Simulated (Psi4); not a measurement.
**C2F6O (SMILES FC(F)(F)OC(F)(F)F) at PBE0/def2-SVP**

What is the vertical ionisation energy of C2F6O at PBE0/def2-SVP? 

The calculation is run with Psi4 1.11.

## 1. Starting point

The species is C2F6O (9 atoms), meant as a singlet with charge 0. As SMILES, `FC(F)(F)OC(F)(F)F`. Geometry: relaxed at PBE0-D4/def2-TZVP.

Bond lengths: F1–C2 1.316 Å, C2–F3 1.325 Å, C2–F4 1.324 Å, C2–O5 1.371 Å, O5–C6 1.371 Å, C6–F7 1.316 Å, C6–F8 1.324 Å, C6–F9 1.325 Å. Some angles: F1–C2–F3 109.4°, F1–C2–F4 108.9°, F1–C2–O5 106.5°, F3–C2–F4 108.3°, F3–C2–O5 112.3°, F4–C2–O5 111.4°, C2–O5–C6 120.1°, O5–C6–F7 106.5°, O5–C6–F8 111.4°, O5–C6–F9 112.3°.

## 2. Energy and forces at PBE0/def2-SVP

Contents of c2f6o.json:

```json
{
 "schema_name": "qcschema_input",
 "schema_version": 1,
 "molecule": {
  "schema_name": "qcschema_molecule",
  "schema_version": 2,
  "symbols": ["F", "C", "F", "F", "O", "C", "F", "F", "F"],
  "geometry": [3.92437535, -0.72661859, -1.88925369, 1.46975339, -0.81161847, -1.49492454, 0.30211052, 0.57315393, -3.22438299, 0.69424758, -3.17914295, -1.72917499, 1.07837221, 0.07857481, 0.90687957, -1.29058846, 0.82467648, 1.64559241, -1.25876547, 0.92052339, 4.13109249, -1.85213947, 3.09491786, 0.7555503, -3.06734675, -0.77444756, 0.89862146],
  "molecular_charge": 0,
  "molecular_multiplicity": 1,
  "fix_symmetry": "c1"
 },
 "driver": "gradient",
 "model": {
  "method": "pbe0",
  "basis": "def2-SVP"
 },
 "keywords": {
  "puream": true,
  "e_convergence": 1e-09,
  "d_convergence": 1e-08,
  "scf_type": "pk",
  "dft_radial_points": 99,
  "dft_spherical_points": 590,
  "scf_properties": ["QUADRUPOLE", "DIPOLE", "MAYER_INDICES"]
 }
}
```

Command:

```console
psi4 --qcschema c2f6o.json -n 1 --memory 2200MB
```

stdout:

```text
[...]
  Running in c1 symmetry.
[...]
  Nuclear repulsion =  565.577163981826175
[...]
  Multiplicity = 1
[...]
  Nalpha       = 37
  Nbeta        = 37
[...]
    Number of basis functions: 126
[...]
   @RKS iter   1:  -749.04954795090634    1.12671e-01   5.91546e-03 DIIS/ADIIS
[...]
   @RKS iter  10:  -749.22729443085268   -1.93268e-12   6.72244e-09 DIIS
[...]
    Orbital Energies [Eh]
    ---------------------
    Doubly Occupied:
       1A    -24.844454     2A    -24.844380     3A    -24.840112
       4A    -24.840083     5A    -24.838661     6A    -24.838571
       7A    -19.318813     8A    -10.566313     9A    -10.566292
      10A     -1.398211    11A     -1.380866    12A     -1.287550
      13A     -1.285312    14A     -1.282362    15A     -1.279503
      16A     -1.166574    17A     -0.818446    18A     -0.729959
      19A     -0.698724    20A     -0.675549    21A     -0.671841
      22A     -0.653220    23A     -0.646947    24A     -0.569380
      25A     -0.532949    26A     -0.528639    27A     -0.522917
      28A     -0.518867    29A     -0.499048    30A     -0.498818
      31A     -0.483676    32A     -0.475464    33A     -0.473807
      34A     -0.460219    35A     -0.459579    36A     -0.448607
[...]
  @RKS Final Energy:  -749.22729443085268
   => Energetics <=
    Nuclear Repulsion Energy =            565.5771639818261747
    One-Electron Energy =               -2164.8627506536049623
    Two-Electron Energy =                 911.8656369588564985
    DFT Exchange-Correlation Energy =     -61.8073447179304480
    Empirical Dispersion Energy =           0.0000000000000000
    VV10 Nonlocal Energy =                  0.0000000000000000
    Total Energy =                       -749.2272944308526803
[...]
 Multipole Moments:
 ------------------------------------------------------------------------------------
     Multipole            Electronic (a.u.)      Nuclear  (a.u.)        Total (a.u.)
 ------------------------------------------------------------------------------------
 L = 1.  Multiply by 2.5417464519 to convert [e a0] to [Debye]
 Dipole X            :         -0.5684119            0.5431886           -0.0252233
 Dipole Y            :         -0.0414227            0.0395780           -0.0018448
 Dipole Z            :         -0.4780164            0.4568062           -0.0212103
 Magnitude           :                                                    0.0330075
 L = 2.  Multiply by 1.3450342976 to convert [e a0^2] to [Debye ang]
 Quadrupole XX       :       -340.3585844          305.8040612          -34.5545232
 Quadrupole XY       :         97.5010311          -97.4759106            0.0251206
[...]
  -Total Gradient:
     Atom            X                  Y                   Z
    ------   -----------------  -----------------  -----------------
       1        0.002538561196    -0.000098806917    -0.000204443402
       2       -0.004470634246     0.002094824680     0.001908372890
       3       -0.000425738156     0.000678191676    -0.002695683691
       4        0.000076492610    -0.002763735246    -0.000873713556
       5        0.004509376127     0.000327493833     0.003785848642
       6        0.001303638835    -0.002326928406    -0.004571083442
       7        0.000215343895     0.000297888223     0.002525033217
       8       -0.001082533355     0.002695384881     0.000027359134
       9       -0.002663944513    -0.000904467226     0.000098671880
[...]
```

Wall time 38 s (1 thread of Intel Xeon Platinum 8375C at 2.90GHz (Ice Lake), shared host); peak memory 0.87 GiB.

## 3. The doublet cation, same level

Contents of c2f6o.xyz:

```xyz
9
C2F6O
F      2.076690    -0.384510    -0.999750
C      0.777760    -0.429490    -0.791080
F      0.159870     0.303300    -1.706270
F      0.367380    -1.682330    -0.915040
O      0.570650     0.041580     0.479900
C     -0.682950     0.436400     0.870810
F     -0.666110     0.487120     2.186080
F     -0.980110     1.637760     0.399820
F     -1.623170    -0.409820     0.475530
```

Contents of run.py:

```python
import psi4

psi4.set_memory('2200 MB')
psi4.set_num_threads(1)
psi4.set_output_file('psi4.out', False)

with open('c2f6o.xyz') as f:
    atoms = ''.join(f.readlines()[2:])
m = psi4.geometry('1 2\n' + atoms + 'symmetry c1\nno_reorient\nno_com')

psi4.set_options({
    'basis': 'def2-SVP',
    'reference': 'uks',
    'puream': True,
    'e_convergence': 1e-09,
    'd_convergence': 1e-08,
    'scf_type': 'pk',
    'dft_radial_points': 99,
    'dft_spherical_points': 590,
    'maxiter': 100,
})

result, w = psi4.gradient("pbe0", return_wfn=True)
psi4.oeprop(w, "WIBERG_LOWDIN_INDICES", "MAYER_INDICES", "QUADRUPOLE", title="PBE0")
print('gradient / Eh bohr^-1')
print(result.np.round(6))
print(f'energy = {w.energy():.10f} Eh')
```

Command:

```console
python run.py
```

psi4.out, shortened:

```text
[...]
  Running in c1 symmetry.
[...]
  Nuclear repulsion =  565.577163654716742
[...]
  Multiplicity = 2
[...]
  Nalpha       = 37
  Nbeta        = 36
[...]
    Number of basis functions: 126
[...]
   @UKS iter   1:  -748.55768453643100    6.04534e-01   5.31083e-03 DIIS/ADIIS
[...]
   @UKS iter  16:  -748.71390967313664   -1.29603e-11   7.97379e-09 DIIS
[...]
   @S^2 Observed:                7.544595136E-01
[...]
  @UKS Final Energy:  -748.71390967313664
   => Energetics <=
    Nuclear Repulsion Energy =            565.5771636547167418
    One-Electron Energy =               -2145.2785167197221199
    Two-Electron Energy =                 892.4059713007678738
    DFT Exchange-Correlation Energy =     -61.4185279088991365
    Empirical Dispersion Energy =           0.0000000000000000
    VV10 Nonlocal Energy =                  0.0000000000000000
    Total Energy =                       -748.7139096731366408
[...]
  -Total Gradient:
     Atom            X                  Y                   Z
    ------   -----------------  -----------------  -----------------
       1        0.020905631423    -0.004980771499    -0.013457561078
       2       -0.040639745273     0.033119687799     0.105759299146
       3       -0.003548996157     0.003467666605    -0.028134417235
       4        0.000520479944    -0.017905022227    -0.022740047479
       5       -0.015265879349    -0.001118590003    -0.012846014639
       6        0.099871761782    -0.028796529872    -0.055943168265
       7       -0.010135905232     0.005762390228     0.022520368142
       8       -0.023772469267     0.016215281088     0.003186714471
       9       -0.027934187909    -0.005764257644     0.001655300010
[...]
 Multipole Moments:
 ------------------------------------------------------------------------------------
[...]
```

Standard output:

```text
gradient / Eh bohr^-1
[[ 0.020906 -0.004981 -0.013458]
 [-0.04064   0.03312   0.105759]
 [-0.003549  0.003468 -0.028134]
 [ 0.00052  -0.017905 -0.02274 ]
 [-0.015266 -0.001119 -0.012846]
 [ 0.099872 -0.028797 -0.055943]
 [-0.010136  0.005762  0.02252 ]
 [-0.023772  0.016215  0.003187]
 [-0.027934 -0.005764  0.001655]]
energy = -748.7139096731 Eh
```

It took 68 s on 1 thread of Intel Xeon Platinum 8375C at 2.90GHz (Ice Lake), shared host; peak memory 0.87 GiB.

## 4. What came out

At PBE0/def2-SVP:

| quantity | value |
| --- | --- |
| singlet C2F6O: total energy | -749.22729 Eh |
| singlet C2F6O: dipole moment | 0.08 D |
| singlet C2F6O: HOMO energy | -11.30 eV |
| singlet C2F6O: LUMO energy | 3.88 eV |
| singlet C2F6O: HOMO–LUMO gap | 15.19 eV |
| singlet C2F6O: largest force on an atom | 0.303 eV/Å |
| doublet cation: total energy | -748.71391 Eh |
| doublet cation: HOMO energy (highest over α and β) | -19.01 eV |
| doublet cation: LUMO energy (lowest over α and β) | -16.56 eV |
| doublet cation: ⟨S²⟩ | 0.754 |
| doublet cation: largest force on an atom | 6.070 eV/Å |
| vertical ionisation energy (to the doublet cation) | 13.970 eV |

**Reading.** Removing an electron at fixed nuclei costs 13.97 eV (1348 kJ/mol). The largest force (singlet C2F6O) is 0.30 eV/Å: the shape isn't a stationary point for this species at this level. The negative HOMO energy of the first species, 11.30 eV, lies 2.67 eV below that difference.
